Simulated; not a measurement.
# Cl₂H₅NSi (built from SMILES Cl.N[SiH2]Cl): search for a transition state

Aim: find the saddle point of a four-centre ligand exchange that is to form Si1–Cl7, N2–H6 and break Si1–N2, H6–Cl7, prove it by its vibrations, and relax downhill on both sides to see what it joins.

Computed with an electronic-structure code, Gaussian basis. Level: PBE0-D4, def2-SVP first, then def2-TZVP.

152 further runs of the same task are left out: 152 set aside as unsound or not needed.

**1. The system as given**

The guess: 9 atoms, charge 0, spin multiplicity 1.

Atoms are counted from 1 here; the program's logs count them from 0.

Bond lengths: Si1–N2 1.841 Å, Si1–H3 1.445 Å, Si1–H4 1.445 Å, Si1–Cl5 2.032 Å, N2–H6 1.152 Å, N2–H8 1.016 Å, N2–H9 1.016 Å. Angles: N2–Si1–H3 106.9°, N2–Si1–H4 106.9°, N2–Si1–Cl5 101.3°, H3–Si1–H4 125.2°, H3–Si1–Cl5 107.0°, H4–Si1–Cl5 107.1°, Si1–N2–H6 95.8°, Si1–N2–H8 115.2°, Si1–N2–H9 115.4°, H6–N2–H8 110.8°, H6–N2–H9 110.7°, H8–N2–H9 108.4°.

Coordinates:

```tsv
atom	x (Å)	y (Å)	z (Å)
Si1	-0.25390	0.41580	-0.81640
N2	-0.00380	-0.72300	0.60810
H3	-1.05750	1.51730	-0.33850
H4	1.02300	0.54320	-1.47990
Cl5	-1.44220	-0.70980	-2.02070
H6	0.66360	-0.00600	1.21490
Cl7	1.42110	1.50490	1.31080
H8	0.49310	-1.58260	0.39350
H9	-0.84340	-0.95970	1.12820
```

Distances that are to change: Si1–Cl7 2.92 Å, N2–H6 1.15 Å, Si1–N2 1.84 Å, H6–Cl7 1.69 Å.

**2. Relaxing the guess with the reacting distances held**

hold/in.yaml reads:

```yaml
crystal:
  periodic: [false, false, false]
  atoms:
    - {symbol: Si, position_ang: [-0.253900, 0.415800, -0.816400]}
    - {symbol: N, position_ang: [-0.003800, -0.723000, 0.608100]}
    - {symbol: H, position_ang: [-1.057500, 1.517300, -0.338500]}
    - {symbol: H, position_ang: [1.023000, 0.543200, -1.479900]}
    - {symbol: Cl, position_ang: [-1.442200, -0.709800, -2.020700]}
    - {symbol: H, position_ang: [0.663600, -0.006000, 1.214900]}
    - {symbol: Cl, position_ang: [1.421100, 1.504900, 1.310800]}
    - {symbol: H, position_ang: [0.493100, -1.582600, 0.393500]}
    - {symbol: H, position_ang: [-0.843400, -0.959700, 1.128200]}
basis:
  gaussian: {orbitals: def2-SVP}
hamiltonian: {xc: pbe0, dispersion: d4}
relax: {f_tol: 0.04, max_steps: 150, escape_saddle: false, constraints: [{distance: [0, 6]}, {distance: [1, 5]}, {distance: [0, 1]}, {distance: [5, 6]}]}
```

Run with:

```sh
> dft run in.yaml --threads 4 --pin off --events-out ev --progress --plain --max-ram 9574MiB
```

After this run come: A starting Hessian; Saddle search in the small basis; Saddle search in triple zeta; Checking the order of the point; Relaxing after a step of 0.30 Å one way along the mode; Relaxing after a step of 0.30 Å the other way along the mode.

Before running it: what results should come out? Wanted: imaginary mode; barrier from the start side; barrier from the end side; energy of the step; pairs that change; zero-point energy at the saddle.

As calculated:

```
                       quantity                                        value
                 imaginary mode                                    230i cm⁻¹
    barrier from the start side                                  25.1 kJ/mol
      barrier from the end side                                  38.6 kJ/mol
             energy of the step                                 -13.5 kJ/mol
              pairs that change  Si1–Cl7 formed, N2–H6 formed, H6–Cl7 broken
zero-point energy at the saddle                                     1.497 eV
```

The point has a single imaginary mode (230i cm⁻¹), as a transition state must. The two relaxations end on the structures that were planned. At PBE0-D4/def2-TZVP the electronic barrier is 25.1 kJ/mol, about 10 kT at 298 K, and the step runs 13.5 kJ/mol downhill. A step off the saddle overshot and began above it in energy, so the link to its end is likely but not proven.

Cost: 160 of the runs behind this (inputs of 2 to 9 atoms) took 0.1 to 90 s of wall time each (median 1.6 s), on 4 threads of Arm Neoverse V1. For example: PBE0-D4/def2-SVP (5 runs, 9 atoms), 0.8 to 39 s each; PBE0-D4/def2-TZVP relaxation (4 runs, 2 to 7 atoms), 0.75 to 9.5 s each; PBE0-D4/def2-TZVP (2 runs, 9 atoms), 22 to 26 s each; PBE0-D4/def2-TZVP vibrational analysis (7 runs, 2 to 9 atoms), 1.1 to 90 s each. Each time covers all that its run computed. The hosts were shared, and the program was a development build.
